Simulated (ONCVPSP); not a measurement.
# Copper: generating and testing an ONCV potential

Aim: build the potential from the settings below, then test how well it stands in for the atom: other configurations, scattering, ghost states and the plane-wave cutoff that it needs.

The numbers are computed with ONCVPSP 4.0.1 (PBE, scalar-relativistic, spin-unpolarised reference atom).

## Step 1: Starting point

The settings as typed:

| Item | Value |
| --- | --- |
| element | copper (Cu, Z = 29) |
| type | optimised norm-conserving Vanderbilt (ONCV) |
| frozen core | [Ne] |
| valence charge | 19 |
| reference configuration | 3s2 3p6 3d10 4s1 |
| partial waves | 3s+4s: rc 1.00 bohr, ncon 4, nbas 7, qcut 13.7 1/bohr, 2 projectors; 3p: rc 0.65 bohr, ncon 4, nbas 9, qcut 13.3 1/bohr, 2 projectors, debl 3 Ha; 3d: rc 0.80 bohr, ncon 4, nbas 7, qcut 10.3 1/bohr, 1 projector |
| local potential | polynomial inside 0.60 bohr (lpopt 5, dvloc0 -1 Ha) |
| core correction | not asked for |

The outer shells as boxes (Hund's rule for the drawing; the calculation is spin-unpolarised):

```
[Ne] core
3s [↑↓]
3p [↑↓][↑↓][↑↓]
3d [↑↓][↑↓][↑↓][↑↓][↑↓]
4s [↑ ]
```

An earlier all-electron run gives the scale for the radii.

All-electron outer shells of the reference configuration (PBE, scalar-relativistic, ld1.x):

```json
{"shell": "2p", "level (eV)": "-916.98", "outermost node (bohr)": "–", "outermost maximum (bohr)": "0.16"}
{"shell": "3s", "level (eV)": "-114.70", "outermost node (bohr)": "0.29", "outermost maximum (bohr)": "0.61"}
{"shell": "3p", "level (eV)": "-72.14", "outermost node (bohr)": "0.26", "outermost maximum (bohr)": "0.62"}
{"shell": "3d", "level (eV)": "-5.04", "outermost node (bohr)": "–", "outermost maximum (bohr)": "0.60"}
{"shell": "4s", "level (eV)": "-4.61", "outermost node (bohr)": "0.89", "outermost maximum (bohr)": "2.27"}
{"shell": "4p", "level (eV)": "-0.70", "outermost node (bohr)": "0.97", "outermost maximum (bohr)": "3.65"}
```

## Step 2: The generation run

Cu.dat

```
# ATOM AND REFERENCE CONFIGURATION
# atsym  z   nc   nv     iexc    psfile
  Cu 29.00    3    4        4      upf
#
#   n    l    f
    1    0    2.00
    2    0    2.00
    2    1    6.00
    3    0    2.00
    3    1    6.00
    3    2   10.00
    4    0    1.00
#
# PSEUDOPOTENTIAL AND OPTIMIZATION
# lmax
    2
#
#   l,   rc,      ep,       ncon, nbas, qcut
    0    1.00    0.00    4    7   13.70
    1    0.65    0.00    4    9   13.30
    2    0.80    0.00    4    7   10.30
#
# LOCAL POTENTIAL
# lloc, lpopt,  rc(5),   dvloc0
    4    5    0.60   -1.00
#
# VANDERBILT-KLEINMAN-BYLANDER PROJECTORs
# l, nproj, debl
    0    2    1.80
    1    2    3.00
    2    1    2.30
#
# MODEL CORE CHARGE
# icmod, fcfact, rcfact
    0    0.00    0.00
#
# LOG DERIVATIVE ANALYSIS
# epsh1, epsh2, depsh
   -6.00    5.00    0.04
#
# OUTPUT GRID
# rlmax, drl
    6.00    0.01
#
# TEST CONFIGURATIONS
# ncnf
    4
# nvcnf
#   n    l    f
    4
    3    0    2.00
    3    1    6.00
    3    2   10.00
    4    0    0.00
#
    4
    3    0    2.00
    3    1    6.00
    3    2    9.00
    4    0    0.00
#
    4
    3    0    2.00
    3    1    6.00
    3    2    8.00
    4    0    0.00
#
    4
    3    0    2.00
    3    1    6.00
    3    2    9.00
    4    0    1.00
#
```

The run is started by

```console
$ oncvpsp.x < Cu.dat > Cu.out
```

What the program wrote to Cu.out (without the consistency checks and plot data):

```text
ONCVPSP  (Optimized Norm-Conservinng Vanderbilt PSeudopotential)
scalar-relativistic version 4.0.1

#   n    l    f        energy (Ha)
    1    0    2.00    -3.2527452E+02
    2    0    2.00    -3.9045224E+01
    2    1    6.00    -3.3698282E+01
    3    0    2.00    -4.2152924E+00
    3    1    6.00    -2.6512387E+00
    3    2   10.00    -1.8516466E-01
    4    0    1.00    -1.6941097E-01

Reference configufation results
  iterations    31
  all-electron total energy (Ha)   -1.65484922D+03

Begin loop to  construct optimized pseudo wave functions
and semi-local pseudopoentials for all angular momenta

Calculating optimized projector #   1

 for l=   0

    Fraction of norm inside rc  0.863836
    Optimizing pswf for qcut=  13.70 a_B^-1,  ecut=  93.83 Ha
    Residual kinetic energy error=  4.42D-07 Ha

    Energy error per electron        Cutoff
         Ha          eV             Ha
         0.01000     0.27211       49.32
         0.00100     0.02721       62.68
         0.00010     0.00272       73.43
         0.00001     0.00027       81.96

Calculating optimized projector #   2

 for l=   0

    Fraction of norm inside rc  0.022430
    Optimizing pswf for qcut=  13.70 a_B^-1,  ecut=  93.83 Ha
    Residual kinetic energy error=  7.43D-08 Ha

    Energy error per electron        Cutoff
         Ha          eV             Ha
         0.01000     0.27211       30.76
         0.00100     0.02721       50.10
         0.00010     0.00272       64.57
         0.00001     0.00027       76.08

   Wellstate for l =  1  n =  4
     eigenvalue =   0.3488
     asymptotic potential =   0.8488
     half-point radius =  3.1453

Calculating optimized projector #   1

 for l=   1

    Fraction of norm inside rc  0.414618
    Optimizing pswf for qcut=  13.30 a_B^-1,  ecut=  88.44 Ha
    Residual kinetic energy error=  7.23D-04 Ha

    Energy error per electron        Cutoff
         Ha          eV             Ha
         0.01000     0.27211       37.25
         0.00100     0.02721       84.48
         0.00010     0.00272      334.69
         0.00001     0.00027      619.45

Calculating optimized projector #   2

 for l=   1

    Fraction of norm inside rc  0.029191
    Optimizing pswf for qcut=  13.30 a_B^-1,  ecut=  88.44 Ha
    Residual kinetic energy error=  1.07D-04 Ha

    Energy error per electron        Cutoff
         Ha          eV             Ha
         0.01000     0.27211       25.26
         0.00100     0.02721       36.91
         0.00010     0.00272       90.83
         0.00001     0.00027      733.16

Calculating optimized projector #   1

 for l=   2

    Fraction of norm inside rc  0.451616
    Optimizing pswf for qcut=  10.32 a_B^-1,  ecut=  53.23 Ha
    Residual kinetic energy error=  2.25D-01 Ha

    Energy error per electron        Cutoff
         Ha          eV             Ha
         0.01000     0.27211      232.83
         0.00100     0.02721      277.75
         0.00010     0.00272      378.16

Construct Vanderbilt / Kleinmman-Bylander projectors

B matrix Hermiticity error, ll=   0
   1   2    4.3678E-04

  Orthonormal projector coefficients  3.4105E+01  4.2533E+00

B matrix Hermiticity error, ll=   1
   1   2    3.8848E-04

  Orthonormal projector coefficients  2.3397E+01  8.1305E+00

Pseudoatom total energy -195.820071

Diagnostic tests using Vanderbilt-Kleinman-Bylander pseudopotentials
  1 or more projectors used as specified by nproj input data

   l    rcore       rmatch      e in        delta e   norm test  slope test

   0   1.0029254   1.0333764  -4.2152924  -0.0000082   1.0002293   1.0002371
   0   1.0029254   1.0333764  -0.1694110   0.0000085   1.0000964   1.0000817

   1   0.6519496   0.6717442  -2.6512387  -0.0000695   1.0002294   1.0004543
   1   0.6519496   0.6717442   0.3487613   0.0001411   1.0006114   1.0006114

   2   0.8037914   0.8281963  -0.1851647   0.0000302   1.0000167   1.0000112

 Testing for bound ghosts
   n   l    E NL Schr. Eq   E Basis Diag.   E Cutoff

   1   0       -4.215301       -4.215250    188.04
   2   0       -0.169402        0.271110    188.04

   2   1       -2.651308       -2.617426    926.42

   3   2       -0.185134       -0.114604    283.85

 Testing for highly-localized positive-energy ghosts
       l    <radius>/rc     E Basis Diag.   E Cutoff

       0        0.751282       23.075315    188.04  WARNING - GHOST(+)

Test configuration 0

   n   l     f        eae           eps        diff
   1   0  2.0000 -325.27451999
   2   0  2.0000  -39.04522397
   2   1  6.0000  -33.69828223
   3   0  2.0000   -4.21529237   -4.21530055   -8.18D-06
   3   1  6.0000   -2.65123870   -2.65130818   -6.95D-05
   3   2 10.0000   -0.18516466   -0.18513445    3.02D-05
   4   0  1.0000   -0.16941097   -0.16940242    8.55D-06

    Total energies and differences
      AE_ref= -1.65484922D+03  AE_tst= -1.65484922D+03  dif=  0.00D+00
      PS_ref= -1.95820071D+02  PS_tst= -1.95820071D+02  dif=  4.26D-13
      PSP excitation error= -4.26D-13

Test configuration 1

   n   l     f        eae           eps        diff
   1   0  2.0000 -325.59186900
   2   0  2.0000  -39.35290449
   2   1  6.0000  -34.00678728
   3   0  2.0000   -4.53200588   -4.53154330    4.63D-04
   3   1  6.0000   -2.96913099   -2.96876748    3.64D-04
   3   2 10.0000   -0.50194273   -0.50188994    5.28D-05

    Total energies and differences
      AE_ref= -1.65484922D+03  AE_tst= -1.65454971D+03  dif=  3.00D-01
      PS_ref= -1.95820071D+02  PS_tst= -1.95520618D+02  dif=  2.99D-01
      PSP excitation error=  5.97D-05

Test configuration 2

   n   l     f        eae           eps        diff
   1   0  2.0000 -326.21755518
   2   0  2.0000  -39.99094519
   2   1  6.0000  -34.64342349
   3   0  2.0000   -5.15541721   -5.15572175   -3.05D-04
   3   1  6.0000   -3.58743895   -3.58779034   -3.51D-04
   3   2  9.0000   -1.08881248   -1.08894482   -1.32D-04

    Total energies and differences
      AE_ref= -1.65484922D+03  AE_tst= -1.65376575D+03  dif=  1.08D+00
      PS_ref= -1.95820071D+02  PS_tst= -1.94736583D+02  dif=  1.08D+00
      PSP excitation error= -1.96D-05

Test configuration 3

psatom: WARNING lschvkbb convergence error n,l,iter=   3   2   3
ea(ii),et,emin,emax -1.851345E-01 -2.036479E-01 -2.036479E-01 -2.036479E-01
run_config: WARNING for fully non-local PS atom, stg. 1
 WARNING no output for configuration 4

Test configuration 4

   n   l     f        eae           eps        diff
   1   0  2.0000 -325.81263456
   2   0  2.0000  -39.59730067
   2   1  6.0000  -34.24885343
   3   0  2.0000   -4.75494132   -4.75555880   -6.17D-04
   3   1  6.0000   -3.18662909   -3.18729094   -6.62D-04
   3   2  9.0000   -0.69298089   -0.69300445   -2.36D-05
   4   0  1.0000   -0.49961358   -0.49962869   -1.51D-05

    Total energies and differences
      AE_ref= -1.65484922D+03  AE_tst= -1.65442365D+03  dif=  4.26D-01
      PS_ref= -1.95820071D+02  PS_tst= -1.95394541D+02  dif=  4.26D-01
      PSP excitation error=  3.99D-05
```

Wall time 3.2 s (1 thread of Intel Xeon Platinum 8488C, shared host).

Partial waves on a coarse radial grid (AE all-electron, PS pseudo):

```csv
r (bohr),3p AE,3p PS,3s AE,3s PS
0.050,-0.3313,0.0194,0.2291,0.0747
0.100,-0.6219,0.0774,-0.3976,0.1581
0.150,-0.6163,0.1712,-0.6953,0.2567
0.200,-0.3936,0.2942,-0.6099,0.3739
0.250,-0.0692,0.4390,-0.2973,0.5084
0.300,0.2710,0.5978,0.0960,0.6552
0.350,0.5774,0.7586,0.4759,0.8055
0.400,0.8261,0.9084,0.7938,0.9488
0.450,1.0126,1.0387,1.0342,1.0751
0.500,1.1380,1.1419,1.1950,1.1750
0.550,1.2115,1.2109,1.2869,1.2432
0.600,1.2424,1.2420,1.3224,1.2775
0.650,1.2393,1.2390,1.3137,1.2783
0.700,1.2116,1.2113,1.2735,1.2502
0.750,1.1661,1.1658,1.2115,1.1985
0.800,1.1088,1.1085,1.1360,1.1299
0.850,1.0440,1.0438,1.0528,1.0505
0.900,0.9754,0.9752,0.9666,0.9659
0.950,0.9056,0.9054,0.8807,0.8805
1.000,0.8363,0.8362,0.7975,0.7973
1.050,0.7690,0.7689,0.7183,0.7181
1.100,0.7046,0.7045,0.6441,0.6440
1.150,0.6436,0.6434,0.5754,0.5753
1.200,0.5863,0.5862,0.5125,0.5124
1.250,0.5329,0.5328,0.4551,0.4550
1.300,0.4835,0.4834,0.4032,0.4031
```

## Step 3: The configuration tests of the same run

1 test gave no usable energy difference (3s2 3p6 3d8 4s0).

The tests as a table, with energies relative to 3s2 3p6 3d10 4s1.

| valence configuration | charge | ΔE all-electron (eV) | error AE − PS (meV) |
| --- | --- | --- | --- |
| 3s2 3p6 3d10 4s0 | +1 | 8.150 | +1.6 |
| 3s2 3p6 3d9 4s0 | +2 | 29.483 | -0.5 |
| 3s2 3p6 3d9 4s1 | +1 | 11.580 | +1.1 |

## Step 4: Logarithmic derivatives

Taken from the files of the generation run. The phase is arctan(r·R′/R) of the radial function R, unwrapped, with energies in Ha. A pole is an energy at which the radial function vanishes at the test radius. The pseudo phase is shifted by a multiple of π to meet the all-electron one at the reference energy. Levels narrower than the energy grid can be missing from the poles. The last column is the largest difference on the grid between −0.5 and +0.5 Ha.

```tsv
channel	radius (bohr)	reference (Ha)	poles AE	poles PS	window around the reference with phases within 0.05 rad (Ha)	largest difference near zero (rad)
s	1.01	-0.17	-2.20	-2.20	the whole range	0.000
p	0.66	-2.65	none	none	the whole range	0.000
d	0.81	-0.19	4.40	4.70	the whole range	0.001
```

Phases (rad) along the scan:

```
E (Ha)    d AE    d PS    s AE    s PS
 -5.96   0.930   0.938  -0.154  -0.154
 -5.40   0.865   0.874  -0.673  -0.673
 -4.84   0.782   0.792  -1.028  -1.028
 -4.28   0.674   0.686  -1.241  -1.241
 -3.72   0.532   0.545  -1.374  -1.374
 -3.16   0.345   0.358  -1.465  -1.465
 -2.60   0.106   0.117  -1.532  -1.532
 -2.04  -0.176  -0.167  -1.585  -1.585
 -1.48  -0.464  -0.459  -1.630  -1.630
 -0.92  -0.717  -0.716  -1.669  -1.669
 -0.36  -0.919  -0.919  -1.706  -1.706
  0.20  -1.074  -1.074  -1.743  -1.743
  0.76  -1.192  -1.191  -1.779  -1.779
  1.32  -1.284  -1.281  -1.818  -1.818
  1.88  -1.358  -1.353  -1.861  -1.861
  2.44  -1.418  -1.411  -1.911  -1.911
  3.00  -1.469  -1.460  -1.970  -1.970
  3.56  -1.513  -1.501  -2.042  -2.043
  4.12  -1.553  -1.537  -2.136  -2.137
  4.68  -1.589  -1.570  -2.261  -2.263
```

## Step 5: Convergence and ghost test

Read off the output, the cutoffs (Ha) at which the residual kinetic energy of the hardest occupied pseudo-wave falls to 1 and 0.1 mHa per electron: 278 Ha and 378 Ha.

The program's own ghost test: no bound ghost flagged; GHOST(+) flagged for s at 627.9 eV.

Cutoff (Ha) at which the first wave of each channel reaches a given error (Ha per electron):

```
  error     s      p      d
1.0e-02  49.3   37.3  232.8
3.2e-03  56.4   70.1  257.8
1.0e-03  62.7   84.5  277.8
3.2e-04  68.3  136.8  299.5
1.0e-04  73.4  334.7  378.2
3.2e-05  78.1  560.8  484.3
```

## Step 6: What came out

| quantity | value |
| --- | --- |
| cutoffs for 1 and 0.1 mHa per electron, occupied waves | 278 Ha and 378 Ha |
| bound ghosts | none found |
| GHOST(+) flags | s at 628 eV |
| largest test error (AE − PS) | +1.6 meV, for 3s2 3p6 3d10 4s0 (1 test unsolved) |
| largest phase difference near zero energy, channels read | 0.001 rad |

By total energies transferability is very good where solved: the largest error is 1.6 meV on 8.2 eV, for 3s2 3p6 3d10 4s0. Of the tests 1 gave no usable energy difference, which is a warning in itself. The potential is very hard: the looser tolerance needs 278 Ha. At the looser tolerance the 3d wave is the slowest; 3p needs 84 Ha. The program's ghost test flags no bound state. Near zero energy the phases of the channels with partial waves agree within 0.001 rad. The program also flags highly localised states, GHOST(+) (s). All of this concerns the isolated atom, not yet a solid.
